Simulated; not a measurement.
# BaSn4Au: one candidate of a structure search, part 2 of 2

Where does this trial cell of BaSn4Au go when cell and atoms are let free?

DFT PBE, scalar-relativistic, plane waves, PAW. Earlier steps stand in the parts before.

## 3. Relaxation on the finer mesh

Contents of input.yaml:

```yaml
crystal:
  lattice:
    - [0.0, 4.50997843, 4.50997843]
    - [4.50997843, 0.0, 4.50997843]
    - [4.50997843, 4.50997843, 0.0]
  atoms:
    - { symbol: Ba, position: [0.0, 0.0, 0.0] }
    - { symbol: Sn, position: [0.87536398, 0.37487867, 0.37487867] }
    - { symbol: Sn, position: [0.37487867, 0.37487867, 0.37487867] }
    - { symbol: Sn, position: [0.37487867, 0.87536398, 0.37487867] }
    - { symbol: Sn, position: [0.37487867, 0.37487867, 0.87536398] }
    - { symbol: Au, position: [0.75, 0.75, 0.75] }
basis:
  ecutwfc: 420
kpoints:
  mp_grid: { grid: [8, 8, 8] }
hamiltonian:
  xc: pbe
scf:
  occupations: { method: gaussian, width: 0.1 }
output:
  forces: true
  stress: true
  eigenvalues: true
  write_density: true
  write_potential: true
  elf: true
  volumetric_format: npy
relax:
  adjacent_minimum: "off"
  f_tol: 0.01
  max_steps: 80
  cell: { stress_tol: 0.05 }
```

Run with:

```bash
$ dft run input.yaml --threads 1 --pin off --max-ram 2560MiB --backend cpu --events-out ev --progress --plain --runs-dir out
```

Standard output:

```text
Warning: RAYON_NUM_THREADS=1 ignored (pool sized by the plan → 1); use --threads N
Engine: dft, aarch64-unknown-linux-gnu
Pseudopotentials: kind: paw
Pseudopotential: Ba, paw, valence charge 10, recommended cutoff 420 eV (normal), Ba.paw
Pseudopotential: Sn, paw, valence charge 14, recommended cutoff 420 eV (normal), Sn.paw
Pseudopotential: Au, paw, valence charge 19, recommended cutoff 420 eV (normal), Au.paw
Functional definition: PBE
  parameter kappa = 0.804
  parameter beta = 0.06672455060314922
  exchange = pbe_x(kappa = kappa, mu = beta*pi^2/3)
  correlation = pbe_c(beta = beta)
Crystal: 6 atoms, lattice volume = 183.465 Å³
Basis set: ecut = 420 eV, 3647 PW (Γ), exchange–correlation on 90×90×90 points (8 copies of the dense FFT grid, shifted against one another)
Bands: 51, of which v1, the nominal top of the filled ones, is band 43 counted from 1 (42 counted from 0)
Symmetry: 24 space group operations
Space group: F-43m (ITA 216), of the structure as read, at distance tolerance 5.7e-5 Å
k-points: 29 of 512 (time reversal used)
Non-local potential: Ba, projectors of the file, l = 0: 3, l = 1: 2, l = 2: 2, l = 3: 2
Non-local potential: Sn, projectors of the file, l = 0: 2, l = 1: 2, l = 2: 2, l = 3: 2
Non-local potential: Au, projectors of the file, l = 0: 3, l = 1: 2, l = 2: 2, l = 3: 1
PAW form: soft (Blöchl's): semilocal exchange-correlation on the pseudo side does not see the compensation charge
PAW one-centre angular grid: Ba, 194 points (default); XC on 64 Gauss nodes
PAW one-centre angular grid: Sn, 590 points (default); XC on 64 Gauss nodes
PAW one-centre angular grid: Au, 590 points (default); XC on 64 Gauss nodes
Initial density: superposition of atomic densities (neutral atoms: chi_scale 0, normalization atom), corrected by the library's trained network
Initial wavefunctions: pseudopotential atomic-orbital guess
Functional: x = pbe(κ = 0.804, μ = 0.2195149727645171), c = pbe(β = 0.06672455060314922)
SCF iter   1: F=—  HF=-43196.601768 eV  |F-HF|=—  |Δ(HF+E_count)|=         —  Δρ=2.21e-3  dr2=3.63e-2  ethr=1.77e-3  ⟨swp⟩=8.7  Hψ=6375  notcnv=0  defer=6
preconditioner: auto → Kerker (q_TF=auto, 2.400 Å⁻¹)  [metal: Δε(μ)=0.025 eV  Ē_g=16.221 eV  σ=0.100 eV  W_gap=0.14  n_scr=50 (ndim 8)  ℏωp=23.7 eV  f_vac=0.000  D(μ)=5.44/eV (n_scr^D=50)]
SCF iter   2: F=—  HF=-43196.598223 eV  |F-HF|=—  |Δ(HF+E_count)|=   3.55e-3  Δρ=1.38e-3  dr2=1.49e-2  ethr=4.27e-5  ⟨swp⟩=2.1  Hψ=2286  notcnv=0  defer=6
SCF iter   3: F=—  HF=-43196.594993 eV  |F-HF|=—  |Δ(HF+E_count)|=   3.23e-3  Δρ=5.51e-4  dr2=2.05e-3  ethr=1.75e-5  ⟨swp⟩=2.0  Hψ=1873  notcnv=0  defer=6
SCF iter   4: F=—  HF=-43196.594517 eV  |F-HF|=—  |Δ(HF+E_count)|=   4.76e-4  Δρ=1.72e-4  dr2=6.29e-5  ethr=2.42e-6  ⟨swp⟩=2.0  Hψ=2302  notcnv=0  defer=6
SCF iter   5: F=—  HF=-43196.594606 eV  |F-HF|=—  |Δ(HF+E_count)|=   8.93e-5  Δρ=5.63e-5  dr2=8.87e-6  ethr=7.40e-8  ⟨swp⟩=2.1  Hψ=2137  notcnv=0  defer=6
SCF iter   6: F=—  HF=-43196.594608 eV  |F-HF|=—  |Δ(HF+E_count)|=   2.01e-6  Δρ=1.48e-5  dr2=4.39e-7  ethr=1.04e-8  ⟨swp⟩=2.3  Hψ=2642  notcnv=0  defer=6
SCF iter   7: F=-43196.594608 eV  HF=-43196.594608 eV  |F-HF|=9.53e-9  |Δ(HF+E_count)|=   6.96e-8  Δρ=4.67e-6  dr2=3.70e-8  ethr=1.18e-10  ⟨swp⟩=15.4  Hψ=13433  notcnv=0
SCF 1 converged in 7 iterations: F = -43196.594608 eV  dr2 = 3.70e-8
relax step   1: F+E_penalty+E_count = -43196.59460837 eV  Δ(F+E_penalty+E_count) = +0.000e0 eV  max|allowed force component| = 9.366e-2 eV/Å  Δτ_max = 0.0000 Å  P = -0.974 GPa  Ω = 183.465 Å³  (7 SCF iters, dr2 threshold 1.00e-7 eV, accepted)
Crystal: 6 atoms, lattice volume = 178.822 Å³
Basis set: ecut = 420 eV, 3479 PW (Γ), exchange–correlation on 90×90×90 points (8 copies of the dense FFT grid, shifted against one another)
Initial density: handed on by an earlier stage of this run
Initial wavefunctions: those handed on with the density
iter 1 solved again at ethr=3.25e-5 eV; its pass at ethr=3.10e-3 eV (dr2=2.76e-2 eV) is discarded
SCF iter   1: F=—  HF=-43196.621829 eV  |F-HF|=—  |Δ(HF+E_count)|=         —  Δρ=2.42e-3  dr2=2.76e-2  ethr=3.25e-5  ⟨swp⟩=2.6  Hψ=8221  notcnv=0
preconditioner: auto → Kerker (q_TF=auto, 2.410 Å⁻¹)  [metal: Δε(μ)=0.024 eV  Ē_g=16.284 eV  σ=0.100 eV  W_gap=0.14  n_scr=50 (ndim 8)  ℏωp=24.0 eV  f_vac=0.000  D(μ)=5.26/eV (n_scr^D=26)]
SCF iter   2: F=—  HF=-43196.616779 eV  |F-HF|=—  |Δ(HF+E_count)|=   5.05e-3  Δρ=1.03e-3  dr2=5.51e-3  ethr=3.25e-5  ⟨swp⟩=2.0  Hψ=1671  notcnv=0
SCF iter   3: F=—  HF=-43196.615575 eV  |F-HF|=—  |Δ(HF+E_count)|=   1.20e-3  Δρ=4.72e-4  dr2=1.25e-3  ethr=6.48e-6  ⟨swp⟩=2.0  Hψ=1746  notcnv=0
SCF iter   4: F=—  HF=-43196.615210 eV  |F-HF|=—  |Δ(HF+E_count)|=   3.65e-4  Δρ=1.29e-4  dr2=7.30e-5  ethr=1.47e-6  ⟨swp⟩=2.0  Hψ=2614  notcnv=0
SCF iter   5: F=—  HF=-43196.615238 eV  |F-HF|=—  |Δ(HF+E_count)|=   2.81e-5  Δρ=4.38e-5  dr2=5.34e-6  ethr=8.59e-8  ⟨swp⟩=2.0  Hψ=2494  notcnv=0
SCF iter   6: F=-43196.615238 eV  HF=-43196.615238 eV  |F-HF|=1.53e-7  |Δ(HF+E_count)|=   6.74e-7  Δρ=1.19e-5  dr2=3.05e-7  ethr=7.06e-10  ⟨swp⟩=11.8  Hψ=14187  notcnv=0
SCF 2 converged in 6 iterations: F = -43196.615238 eV  dr2 = 3.05e-7
relax step   2: F+E_penalty+E_count = -43196.61523753 eV  Δ(F+E_penalty+E_count) = -2.063e-2 eV  max|allowed force component| = 2.959e-2 eV/Å  Δτ_max = 0.0213 Å  P = -0.013 GPa  Ω = 178.822 Å³  energy of the carried Pulay correction = +7.028e-4 eV  (6 SCF iters, dr2 threshold 6.00e-7 eV, accepted)
Crystal: 6 atoms, lattice volume = 178.725 Å³
iter 1 solved again at ethr=1.08e-7 eV; its pass at ethr=3.10e-3 eV (dr2=9.17e-5 eV) is discarded
SCF iter   1: F=—  HF=-43196.615679 eV  |F-HF|=—  |Δ(HF+E_count)|=         —  Δρ=2.31e-4  dr2=1.09e-4  ethr=1.08e-7  ⟨swp⟩=3.1  Hψ=6925  notcnv=0
preconditioner: auto → Kerker (q_TF=auto, 2.410 Å⁻¹)  [metal: Δε(μ)=0.031 eV  Ē_g=16.308 eV  σ=0.100 eV  W_gap=0.17  n_scr=50 (ndim 8)  ℏωp=24.1 eV  f_vac=0.000  D(μ)=5.38/eV (n_scr^D=50)]
SCF iter   2: F=—  HF=-43196.615666 eV  |F-HF|=—  |Δ(HF+E_count)|=   1.26e-5  Δρ=1.27e-4  dr2=3.97e-5  ethr=1.08e-7  ⟨swp⟩=2.0  Hψ=2572  notcnv=0
SCF iter   3: F=—  HF=-43196.615720 eV  |F-HF|=—  |Δ(HF+E_count)|=   5.37e-5  Δρ=3.18e-5  dr2=5.27e-6  ethr=4.67e-8  ⟨swp⟩=2.4  Hψ=2135  notcnv=0
SCF iter   4: F=—  HF=-43196.615719 eV  |F-HF|=—  |Δ(HF+E_count)|=   8.28e-7  Δρ=1.03e-5  dr2=2.68e-7  ethr=6.20e-9  ⟨swp⟩=2.0  Hψ=1881  notcnv=0
SCF iter   5: F=-43196.615719 eV  HF=-43196.615719 eV  |F-HF|=2.74e-8  |Δ(HF+E_count)|=   4.42e-8  Δρ=4.11e-6  dr2=4.33e-8  ethr=6.44e-11  ⟨swp⟩=11.8  Hψ=12717  notcnv=0
SCF 3 converged in 5 iterations: F = -43196.615719 eV  dr2 = 4.33e-8
relax step   3: F+E_penalty+E_count = -43196.61571912 eV  Δ(F+E_penalty+E_count) = -4.816e-4 eV  max|allowed force component| = 4.261e-3 eV/Å  Δτ_max = 0.0053 Å  P = +0.006 GPa  Ω = 178.725 Å³  energy of the carried Pulay correction = +7.177e-4 eV  (5 SCF iters, dr2 threshold 5.47e-8 eV, accepted)
Initial wavefunctions: pseudopotential atomic-orbital guess (no wavefunctions were taken with the density)
iter 1 solved again at ethr=2.29e-7 eV; its pass at ethr=3.10e-3 eV (dr2=1.95e-4 eV) is discarded
SCF iter   1: F=—  HF=-43196.614930 eV  |F-HF|=—  |Δ(HF+E_count)|=         —  Δρ=3.12e-5  dr2=3.03e-7  ethr=2.29e-7  ⟨swp⟩=4.0  Hψ=10825  notcnv=0
preconditioner: auto → Kerker (q_TF=auto, 2.410 Å⁻¹)  [metal: Δε(μ)=0.031 eV  Ē_g=16.309 eV  σ=0.100 eV  W_gap=0.18  n_scr=50 (ndim 8)  ℏωp=24.1 eV  f_vac=0.000  D(μ)=5.38/eV (n_scr^D=50)]
SCF iter   2: F=—  HF=-43196.614990 eV  |F-HF|=—  |Δ(HF+E_count)|=   6.01e-5  Δρ=1.59e-5  dr2=9.24e-8  ethr=3.57e-10  ⟨swp⟩=2.8  Hψ=3049  notcnv=0
SCF iter   3: F=—  HF=-43196.614990 eV  |F-HF|=—  |Δ(HF+E_count)|=   1.20e-7  Δρ=3.02e-6  dr2=8.44e-9  ethr=1.09e-10  ⟨swp⟩=2.0  Hψ=2718  notcnv=0
SCF iter   4: F=—  HF=-43196.614990 eV  |F-HF|=—  |Δ(HF+E_count)|=   3.42e-9  Δρ=5.19e-7  dr2=1.29e-9  ethr=9.93e-12  ⟨swp⟩=2.0  Hψ=2719  notcnv=0
SCF iter   5: F=—  HF=-43196.614990 eV  |F-HF|=—  |Δ(HF+E_count)|=  2.76e-10  Δρ=2.64e-7  dr2=3.06e-10  ethr=1.52e-12  ⟨swp⟩=2.0  Hψ=1905  notcnv=0
SCF iter   6: F=-43196.614990 eV  HF=-43196.614990 eV  |F-HF|=2.18e-11  |Δ(HF+E_count)|=  7.28e-11  Δρ=1.09e-7  dr2=3.60e-11  ethr=1.00e-12  ⟨swp⟩=6.6  Hψ=9565  notcnv=0
SCF 4 converged in 6 iterations: F = -43196.614990 eV  dr2 = 3.60e-11
relax step   4: F+E_penalty+E_count = -43196.61499029 eV  Δ(F+E_penalty+E_count) = +7.288e-4 eV  max|allowed force component| = 4.256e-3 eV/Å  Δτ_max = 0.0000 Å  P = +0.007 GPa  Ω = 178.725 Å³  stress off target by 6.53e-3 GPa  SCF on the basis re-selected at this cell (its energy is not comparable with the rows above)  (6 SCF iters)
basis re-selected at this cell: Δ(F+E_penalty+E_count) = +7.288e-4 eV, ΔP = +0.000 GPa vs the last step (what re-selecting the basis moved, of the pressure what is left beyond the Pulay correction that the steps carried, after the strain that the cell walked since its last selection, with what the two solves' SCF thresholds leave and, on support functions, any second-order correction that the steps lacked; it is no measure of the basis error at this ecutwfc). This SCF's stress stands 6.53e-3 GPa from its target on what of the cell is left free (relax.cell.stress_tol is 5.00e-2 GPa) and its largest allowed force component is 4.26e-3 eV/Å (relax.f_tol is 1.00e-2 eV/Å): within both
SCF converged after 6 iterations
Free energy (F): -43196.614990 eV
Harris-Foulkes:  -43196.614990 eV  (|F-HF|=2.18e-11)
Internal energy: -43196.588085 eV  (E = F + TS)
E sigma→0 (E₀):  -43196.601538 eV
Entropy (-TS):   -0.026905 eV (-4.484 meV/atom)
Fermi energy:    10.139882 eV
--- Per-component energies (eV) ---
  E_band       = -764.209968
  E_kinetic    = 1519.400191
  E_local      = -6708.749201  (includes V_loc(G=0)·N_el)
  E_nonlocal   = 1.019234
  E_hartree    = 3517.353900
  E_xc         = -1926.117738
  E_vxc        = -794.285553  (∫ρ·V_xc dr)
  E_paw        = -31476.002151  (= ΣΔE_a)
  E_vpaw       = -1816.303930  (= ΣTr[D̂ρ^β])
  E_aug_tail   = 0.001365  (compensation charges beyond the density's cutoff)
  E_ewald      = -8123.493685
  E_smearing   = -0.026905  (= −TS)
  E_closure    = -0.000000  (closes the sum)
  Σ components = -43196.614990   (vs F -43196.614990, Δ=0.00e0)
--- Forces (eV/Å), atoms counted from 1 ---
  atom   1  Ba    -0.00000000    -0.00000000    -0.00000000
  atom   2  Sn     0.00425563    -0.00425563    -0.00425563
  atom   3  Sn     0.00425563     0.00425563     0.00425563
  atom   4  Sn    -0.00425563     0.00425563    -0.00425563
  atom   5  Sn    -0.00425563    -0.00425563     0.00425563
  atom   6  Au     0.00000000     0.00000000     0.00000000
  max |Σ_I F_I| component: 7.49e-17 eV/Å
--- Stress (GPa, compression-positive) ---
        0.006529      -0.000000      -0.000000
       -0.000000       0.006529       0.000000
       -0.000000      -0.000000       0.006529
  P = ⅓ Tr σ = 0.0065 GPa (0.065 kbar)
--- Band table (eV; the first three rows and the last of 29) ---
  k-point 0: bands = ["-93.9978", "-45.4493", "-45.4493", "-45.4493", "-17.5796", "-11.3103", "-11.2284", "-11.2284", "-11.2284", "-11.2254", "-11.2254", "-11.1027", "-11.1027", "-11.1027", "-11.0340", "-11.0340", "-11.0340", "-11.0256", "-11.0256", "-11.0058", "-11.0058", "-11.0058", "-10.9200", "-10.9200", "-10.9200", "-2.8586", "-2.8586", "-2.8586", "0.1522", "4.8928", "4.8928", "4.8928", "5.5356", "7.0055", "7.0055", "7.0554", "7.0554", "7.0554", "8.1231", "8.1231", "8.1231", "8.5964", "9.3492", "9.3492", "13.1906", "13.1906", "13.1906", "15.0412", "15.1818", "15.1818", "15.1818"]
  k-point 1: bands = ["-93.9978", "-45.4493", "-45.4493", "-45.4493", "-17.5795", "-11.3031", "-11.2260", "-11.2260", "-11.2258", "-11.2165", "-11.2165", "-11.1023", "-11.1003", "-11.1003", "-11.0361", "-11.0361", "-11.0340", "-11.0270", "-11.0270", "-11.0156", "-11.0067", "-11.0067", "-10.9300", "-10.9300", "-10.9200", "-2.8735", "-2.8597", "-2.8597", "0.2436", "4.1957", "4.8216", "4.8216", "6.1377", "7.0315", "7.0315", "7.0479", "7.1660", "7.1660", "7.9580", "8.1412", "8.1412", "9.1392", "9.4175", "9.4175", "12.6667", "13.1077", "13.1077", "14.4730", "14.4730", "15.1578", "15.2304"]
  k-point 2: bands = ["-93.9978", "-45.4493", "-45.4493", "-45.4493", "-17.5794", "-11.2859", "-11.2236", "-11.2236", "-11.2157", "-11.1874", "-11.1874", "-11.1015", "-11.0933", "-11.0933", "-11.0444", "-11.0444", "-11.0429", "-11.0341", "-11.0286", "-11.0286", "-11.0109", "-11.0109", "-10.9557", "-10.9557", "-10.9201", "-2.9080", "-2.8623", "-2.8623", "0.4974", "3.3371", "4.6734", "4.6734", "6.3287", "7.0979", "7.0979", "7.3739", "7.3739", "7.4041", "8.1126", "8.2213", "8.2213", "9.6460", "9.6460", "9.8734", "12.3260", "12.5800", "12.5800", "14.1491", "14.1491", "14.5012", "15.2679"]
  k-point 28: bands = ["-93.9978", "-45.4493", "-45.4493", "-45.4493", "-17.5789", "-11.2028", "-11.1994", "-11.1990", "-11.1933", "-11.1234", "-11.1113", "-11.1107", "-11.1038", "-11.0759", "-11.0743", "-11.0738", "-11.0715", "-11.0503", "-11.0455", "-11.0317", "-11.0313", "-11.0125", "-11.0100", "-10.9870", "-10.9851", "-2.9262", "-2.8958", "-2.8871", "1.5741", "1.7783", "4.1265", "4.2129", "7.0009", "7.2063", "7.3000", "7.4115", "7.4161", "7.7892", "8.2873", "8.5160", "8.9570", "10.7563", "10.7761", "10.7816", "11.3386", "11.9855", "12.3281", "13.6251", "13.7474", "13.8173", "14.4331"]
--- Relaxed structure (3 steps of the walk, 3 accepted, 1 SCFs on fresh bases) ---
  F+E_penalty+E_count = -43196.61499029 eV   max|allowed force component| = 4.256e-3 eV/Å   (the final SCF, on the basis selected at the relaxed cell)
  cell:  # Å, volume = 178.7249 Å³
    - [2.0381488131582357e-33, 4.470797837388447, 4.470797837388447]
    - [4.470797837388447, 2.2929174148030153e-33, 4.470797837388447]
    - [4.470797837388447, 4.470797837388447, 2.8024546180925743e-33]
  atoms:
    - { symbol: Ba, position: [4.8540203894743665e-17, 4.8540203894743665e-17, 4.860431075995753e-17] }
    - { symbol: Sn, position: [0.8723076372904953, 0.37589745423650156, 0.37589745423650156] }
    - { symbol: Sn, position: [0.37589745423650156, 0.37589745423650156, 0.37589745423650156] }
    - { symbol: Sn, position: [0.37589745423650156, 0.8723076372904953, 0.37589745423650156] }
    - { symbol: Sn, position: [0.37589745423650156, 0.37589745423650156, 0.8723076372904953] }
    - { symbol: Au, position: [0.75, 0.75, 0.75] }
```

It took 1.7 min on 1 thread of Arm Neoverse V2, shared host; peak memory 0.54 GiB.

Relaxation path:

```csv
step,E - E(step 1) (eV/cell),largest force component (eV/Å),pressure (GPa),volume (Å³)
1,0.0000,0.0937,-0.97,183.47
2,-0.0206,0.0296,-0.01,178.82
3,-0.0211,0.0043,0.01,178.72
4,-0.0204,0.0043,0.01,178.72
```

Step 1 is the start. Step 4 repeats the geometry before it on a plane-wave basis chosen anew for that cell, so its energy need not be comparable with the rows above.

Lengths and angles in the start's conventional setting:

|  | before | after | change |
| --- | --- | --- | --- |
| a (Å) | 9.020 | 8.942 | -0.9 % |
| b (Å) | 9.020 | 8.942 | -0.9 % |
| c (Å) | 9.020 | 8.942 | -0.9 % |
| volume (Å³/atom) | 30.58 | 29.79 | -2.6 % |
| shortest distance (Å) | 3.186 | 3.139 | -1.5 % |
| space group (0.01 Å) | F-43m | F-43m | same |

The run keeps the 24 symmetry operations of the start, so it could not have lowered the symmetry.

Axes a, b and c in the maps are those of this run's conventional cell (a, b, c = 8.942, 8.942, 8.942 Å).

Density in a lattice plane of the grid's cell (edges 8.94 and 8.94 Å, at 0.124 of the third edge), which holds Sn.

Ten even steps from '0' (0.05 e/Å³) to '9' (12.07 e/Å³):
```
000000001210000000000000
000000015951000000000000
000000015951000000000000
000000001110000000000000
000000000000000000000000
001110000000000000000000
015951000000000000000000
015951000000000000000000
001210000000000000000000
000000000000000000000000
000000000000000000001210
000000000000000000015951
000000000000000000015951
000000000000000000001110
000000000000000000000000
000000000000001110000000
000000000000015951000000
000000000000015951000000
000000000000001210000000
000000000000000000000000
```
Columns run along the first of these edges and rows up along the second, over one cell in 24 and 20 even steps from the bottom left corner. Atoms in the plane (fractional): Sn at (0.38, 0.88), Sn at (0.88, 0.38), Sn at (0.12, 0.62), Sn at (0.62, 0.12).

ELF in the same plane.

Ten even steps from ' ' (0.00) to '@' (0.77):
```
%%**--....==++==--::--======------::::..    --##
--::....::++==--      --==--::......::::..  ..::
    ..::--++==--      --==--....::::------..    
::--==++========--::--====--..::::--------::....
==++========++========++==::..::--======--::..::
====--::--========++==--::....::--------::::..--
==--      --==++--::..        ..------::::....--
==--      --==++::....::--::..  ..::::......::--
====--::--==++==....--**%%##--..  ..::::------==
++========++==::  ..++@@@@@@++..  ::==++========
====------::::..    --##%%**--....==++==--::--==
==--::......::::..  ..::--::....::++==--      --
==--....::::------..        ..::--++==--      --
==--..::::--------::....::--==++========--::--==
==::..::--======--::..::==++========++========++
::....::--------::::..--====--::--========++==--
      ..------::::....--==--      --==++--::..  
--::..  ..::::......::--==--      --==++::....::
%%##--..  ..::::------======--::--==++==....--**
@@@@++..  ::==++========++========++==::  ..++@@
```
Columns run along the first of these edges and rows up along the second, over one cell in 24 and 20 even steps from the bottom left corner. Atoms in the plane (fractional): Sn at (0.38, 0.88), Sn at (0.88, 0.38), Sn at (0.12, 0.62), Sn at (0.62, 0.12).

Both are smooth fields of the valence electrons: close to the nuclei they are not physical.

The highest ELF values outside the cores: 0.49 beside Sn, off the lines to its neighbours, 1.5 Å from Sn.

## 4. Changed: dispersion d4

Contents of input.yaml:

```yaml
crystal:
  lattice:
    - [0.0, 4.4707978374, 4.4707978374]
    - [4.4707978374, 0.0, 4.4707978374]
    - [4.4707978374, 4.4707978374, 0.0]
  atoms:
    - { symbol: Ba, position: [0.0, 0.0, 0.0] }
    - { symbol: Sn, position: [0.8723076373, 0.3758974542, 0.3758974542] }
    - { symbol: Sn, position: [0.3758974542, 0.3758974542, 0.3758974542] }
    - { symbol: Sn, position: [0.3758974542, 0.8723076373, 0.3758974542] }
    - { symbol: Sn, position: [0.3758974542, 0.3758974542, 0.8723076373] }
    - { symbol: Au, position: [0.75, 0.75, 0.75] }
basis:
  ecutwfc: 420
kpoints:
  mp_grid: { grid: [8, 8, 8] }
hamiltonian:
  xc: pbe
  dispersion: d4
scf:
  occupations: { method: gaussian, width: 0.1 }
output:
  forces: true
  eigenvalues: true
  stress: true
```

Run with:

```bash
$ dft run input.yaml --threads 1 --pin off --max-ram 2560MiB --backend cpu --events-out ev --progress --plain --runs-dir out
```

Standard output (excerpt; [...] marks lines left out):

```text
Warning: RAYON_NUM_THREADS=1 ignored (pool sized by the plan → 1); use --threads N
[...]
[... 5 set-up lines as earlier in the session ...]
[...]
Crystal: 6 atoms, lattice volume = 178.725 Å³
[...]
  atom   3  Sn     0.00486920     0.00486920     0.00486920
  atom   4  Sn    -0.00486920     0.00486920    -0.00486920
  atom   5  Sn    -0.00486920    -0.00486920     0.00486920
  atom   6  Au    -0.00000000    -0.00000000     0.00000000
[...]
--- Stress (GPa, compression-positive) ---
       -1.863244       0.000000      -0.000000
        0.000000      -1.863244       0.000000
       -0.000000       0.000000      -1.863244
  P = ⅓ Tr σ = -1.8632 GPa (-18.632 kbar)
--- Band table (eV; the first three rows and the last of 29) ---
[...]
```

Wall time 19 s (1 thread of Arm Neoverse V2, shared host); peak memory 0.51 GiB.

| run | ending | energy change | pressure (GPa) | gap (eV) | force (eV/Å) | cycles | time |
| --- | --- | --- | --- | --- | --- | --- | --- |
| step 3 | converged | 0 | 0.0 | 0.00 | 0.01 | - | 1.7 min |
| variant | converged | -368.9 meV/atom (offset of the dispersion model) | -1.9 | 0.00 | 0.01 | 7 | 19 s |

Changing the dispersion term moves the energy by -368.9 meV/atom, and the pressure goes from 0.0 to -1.9 GPa. The dispersion term adds attraction between atoms and pulls the pressure down.

## 5. Results

The summary covers parts 1 to 2. Changes of volume or cell count from the first structure of part 1.

| quantity | value |
| --- | --- |
| symmetry at the end (tolerance 0.05 Å) | space group F-43m (No. 216) |
| conventional cell | a = 8.942 Å, b = 8.942 Å, c = 8.942 Å, α = 90.00°, β = 90.00°, γ = 90.00° |
| volume | 29.79 Å³/atom |
| energy over the elements, grey Sn | -0.15 eV/atom |
| gap on the mesh | none (metal) |

What this shows: The space group F-43m (No. 216) is kept, and the volume per atom shrinks by 2.6 % from the first guess. A negative formation energy is needed for stability but isn't enough; other structures and compounds were not set against it here. No finished test with a distortion of lower symmetry is shown, so the end may be a saddle point. Spin-orbit coupling is left out for Au.
